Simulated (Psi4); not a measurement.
# TPSS/6-31G(d) (spherical functions) run of CH6ClNSi (SMILES C[SiH](N)Cl)

Aim: the vertical ionisation energy of CH6ClNSi at TPSS/6-31G* (spherical functions), from 2 runs. 

The calculation is run with Psi4 1.11.

5 further runs of the same task are left out: 4 that didn't finish, 1 set aside as unsound or not needed.

### Step 1. The structure to begin with

The species is CH6ClNSi (10 atoms), meant as a singlet with charge 0. As SMILES, `C[SiH](N)Cl`. The shape is that of a PBE0-D4/def2-TZVP optimisation. This is one conformer, not always the lowest.

Bond lengths: C1–Si2 1.853 Å, Si2–N3 1.706 Å, Si2–Cl4 2.081 Å, C1–H5 1.092 Å, C1–H6 1.092 Å, C1–H7 1.093 Å, Si2–H8 1.480 Å, N3–H9 1.008 Å, N3–H10 1.008 Å. Some angles: C1–Si2–N3 110.0°, C1–Si2–Cl4 106.9°, N3–Si2–Cl4 113.8°, C1–Si2–H8 113.9°, N3–Si2–H8 107.4°, Cl4–Si2–H8 105.0°, Si2–C1–H5 110.6°, Si2–C1–H6 110.4°, Si2–C1–H7 110.6°, Si2–N3–H9 120.0°.

### Step 2. The energy at TPSS/6-31G(d) (spherical functions)

The input, ch6clnsi.py:

```python
import psi4

psi4.set_memory('2200 MB')
psi4.set_num_threads(1)
psi4.set_output_file('run.log', False)

m = psi4.geometry("""
0 1
C     -1.74667386     1.81470400    -0.81182634
Si    -0.10506877    -1.20488938    -0.13870590
N      2.26918313    -0.71658415     1.98572421
Cl     1.12419807    -2.63144363    -3.59199142
H     -3.25032893     1.52973330    -2.19510587
H     -2.56908267     2.58835787     0.91651717
H     -0.42877886     3.20176297    -1.59001556
H     -1.76972852    -3.19269229     0.91198183
H      3.49126902     0.72300922     1.73401269
H      3.14204763    -2.20852292     2.78507836
units au
symmetry c1
no_reorient
no_com
""")

psi4.set_options({
    'basis': '6-31G*',
    'puream': True,
    'e_convergence': 1e-09,
    'd_convergence': 1e-08,
    'scf_type': 'pk',
    'dft_radial_points': 99,
    'dft_spherical_points': 590,
})

e_tot, wfn = psi4.energy("TPSS", return_wfn=True)
psi4.oeprop(wfn, "MULLIKEN_CHARGES", "LOWDIN_CHARGES", "WIBERG_LOWDIN_INDICES", title="TPSS")
print('E =', round(e_tot, 9))
```

Launch:

```console
$ python ch6clnsi.py
```

run.log, shortened:

```text
[...]
  Running in c1 symmetry.
[...]
  Nuclear repulsion =  222.145996778772087
[...]
  Multiplicity = 1
[...]
  Nalpha       = 25
  Nbeta        = 25
[...]
    Number of basis functions: 76
[...]
   @RKS iter   1:  -845.78069975882340    5.21622e-02   1.32408e-02 DIIS/ADIIS
[...]
   @RKS iter  12:  -846.26546284064557   -1.36424e-12   5.04124e-09 DIIS
[...]
    Orbital Energies [Eh]
    ---------------------
    Doubly Occupied:
       1A   -100.955568     2A    -65.707947     3A    -14.104603
       4A     -9.983340     5A     -9.210852     6A     -6.988326
       7A     -6.982209     8A     -6.982037     9A     -5.138680
      10A     -3.515751    11A     -3.512923    12A     -3.511622
      13A     -0.804138    14A     -0.744736    15A     -0.653358
      16A     -0.479814    17A     -0.459558    18A     -0.388587
      19A     -0.380416    20A     -0.355026    21A     -0.328984
      22A     -0.314298    23A     -0.275100    24A     -0.260742
      25A     -0.230367
[...]
  @RKS Final Energy:  -846.26546284064557
   => Energetics <=
    Nuclear Repulsion Energy =            222.1459967787720871
    One-Electron Energy =               -1608.6865556524357999
    Two-Electron Energy =                 604.2168600329605397
    DFT Exchange-Correlation Energy =     -63.9417639999424239
    Empirical Dispersion Energy =           0.0000000000000000
    VV10 Nonlocal Energy =                  0.0000000000000000
    Total Energy =                       -846.2654628406455686
[...]
 Multipole Moments:
 ------------------------------------------------------------------------------------
     Multipole            Electronic (a.u.)      Nuclear  (a.u.)        Total (a.u.)
 ------------------------------------------------------------------------------------
 L = 1.  Multiply by 2.5417464519 to convert [e a0] to [Debye]
 Dipole X            :        -21.4372518           21.6600408            0.2227890
 Dipole Y            :         53.6338918          -53.0892099            0.5446819
 Dipole Z            :         52.1429249          -51.4141567            0.7287682
 Magnitude           :                                                    0.9367051
[...]
  Mulliken Charges: (a.u.)
   Center  Symbol    Alpha    Beta     Spin     Total
       1     C     3.34611  3.34611  0.00000 -0.69222
       2    SI     6.65991  6.65991  0.00000  0.68018
       3     N     3.91972  3.91972  0.00000 -0.83944
       4    CL     8.65251  8.65251  0.00000 -0.30502
       5     H     0.40419  0.40419  0.00000  0.19163
       6     H     0.40657  0.40657  0.00000  0.18686
       7     H     0.40890  0.40890  0.00000  0.18221
       8     H     0.54096  0.54096  0.00000 -0.08191
       9     H     0.33182  0.33182  0.00000  0.33635
      10     H     0.32932  0.32932  0.00000  0.34136
[...]
```

Standard output:

```text
E = -846.265462841
```

Run time: 68 s. Hardware: 1 thread of Intel Xeon Platinum 8259CL at 2.50GHz (Skylake/Cascade Lake), shared host; peak memory 1.6 GiB.

### Step 3. The doublet cation: energy and gradient at UTPSS/6-31G(d) (spherical functions)

The input, input.json:

```json
{
 "schema_name": "qcschema_input",
 "schema_version": 1,
 "molecule": {
  "schema_name": "qcschema_molecule",
  "schema_version": 2,
  "symbols": ["C", "Si", "N", "Cl", "H", "H", "H", "H", "H", "H"],
  "geometry": [-1.74667386, 1.814704, -0.81182634, -0.10506877, -1.20488938, -0.1387059, 2.26918313, -0.71658415, 1.98572421, 1.12419807, -2.63144363, -3.59199142, -3.25032893, 1.5297333, -2.19510587, -2.56908267, 2.58835787, 0.91651717, -0.42877886, 3.20176297, -1.59001556, -1.76972852, -3.19269229, 0.91198183, 3.49126902, 0.72300922, 1.73401269, 3.14204763, -2.20852292, 2.78507836],
  "molecular_charge": 1,
  "molecular_multiplicity": 2,
  "fix_symmetry": "c1",
  "fix_com": true,
  "fix_orientation": true
 },
 "driver": "gradient",
 "model": {
  "method": "tpss",
  "basis": "6-31G*"
 },
 "keywords": {
  "reference": "uks",
  "puream": true,
  "e_convergence": 1e-09,
  "d_convergence": 1e-08,
  "scf_type": "pk",
  "dft_radial_points": 99,
  "dft_spherical_points": 590,
  "maxiter": 100,
  "scf_properties": ["LOWDIN_CHARGES", "QUADRUPOLE", "MULLIKEN_CHARGES"]
 }
}
```

Launch:

```console
$ psi4 --qcschema input.json -n 1 --memory 2200MB
```

stdout, shortened:

```text
[...]
  Running in c1 symmetry.
[...]
  Nuclear repulsion =  222.145996778772087
[...]
  Multiplicity = 2
[...]
  Nalpha       = 25
  Nbeta        = 24
[...]
    Number of basis functions: 76
[...]
   @UKS iter   1:  -845.36221578777338    4.70646e-01   1.32785e-02 ADIIS/DIIS
[...]
   @UKS iter  37:  -845.91080366180790   -1.59162e-12   1.32301e-09 DIIS
[...]
   @S^2 Observed:                7.546447714E-01
[...]
  @UKS Final Energy:  -845.91080366180790
   => Energetics <=
    Nuclear Repulsion Energy =            222.1459967787720871
    One-Electron Energy =               -1596.9322734153995498
    Two-Electron Energy =                 592.4817690145974893
    DFT Exchange-Correlation Energy =     -63.6062960397778951
    Empirical Dispersion Energy =           0.0000000000000000
    VV10 Nonlocal Energy =                  0.0000000000000000
    Total Energy =                       -845.9108036618079041
[...]
  Mulliken Charges: (a.u.)
   Center  Symbol    Alpha    Beta     Spin     Total
       1     C     3.37824  3.34595  0.03229 -0.72419
       2    SI     6.63584  6.66795 -0.03211  0.69621
       3     N     4.12484  3.49317  0.63167 -0.61801
       4    CL     8.66497  8.30913  0.35584  0.02591
       5     H     0.37195  0.37232 -0.00037  0.25573
       6     H     0.38003  0.36909  0.01094  0.25088
       7     H     0.38261  0.38233  0.00028  0.23506
       8     H     0.51053  0.47355  0.03699  0.01592
       9     H     0.27656  0.29335 -0.01679  0.43009
      10     H     0.27444  0.29317 -0.01873  0.43239
[...]
  -Total Gradient:
     Atom            X                  Y                   Z
    ------   -----------------  -----------------  -----------------
       1       -0.007114741492    -0.000408342567     0.004285220805
       2        0.065310209969     0.000938696838     0.024999572144
       3       -0.028944154477     0.005708378550    -0.003784954386
       4       -0.011070750554     0.003172265658    -0.001952370677
       5        0.003991993232    -0.000281063815     0.001957076568
       6        0.002821782162     0.000117245620    -0.005907343433
       7       -0.001414194296    -0.003923802385     0.002470945090
       8       -0.005092723174    -0.000095243092    -0.002797191615
       9       -0.009369415882    -0.018295760471    -0.007133534588
      10       -0.009123718950     0.013064680646    -0.012142768498
[...]
```

It took 4.8 min on 1 thread of Intel Xeon Platinum 8259CL at 2.50GHz (Skylake/Cascade Lake), shared host; peak memory 1.6 GiB.

### Step 4. Summary of results

At TPSS/6-31G* (spherical functions):

| quantity | value |
| --- | --- |
| singlet CH6ClNSi: total energy | -846.26546 Eh |
| singlet CH6ClNSi: dipole moment | 2.38 D |
| singlet CH6ClNSi: HOMO energy | -6.27 eV |
| singlet CH6ClNSi: LUMO energy | 0.81 eV |
| singlet CH6ClNSi: HOMO–LUMO gap | 7.08 eV |
| doublet cation: total energy | -845.91080 Eh |
| doublet cation: HOMO energy (highest over α and β) | -12.87 eV |
| doublet cation: LUMO energy (lowest over α and β) | -12.81 eV |
| doublet cation: ⟨S²⟩ | 0.755 |
| doublet cation: largest force on an atom | 3.596 eV/Å |
| vertical ionisation energy (to the doublet cation) | 9.651 eV |

In words: The vertical ionisation energy comes to 9.65 eV (931 kJ/mol). The negative HOMO energy of the first species, 6.27 eV, lies 3.38 eV below that difference. Mulliken charges (doublet cation) run from -0.72 on C1 to +0.70 on Si2.
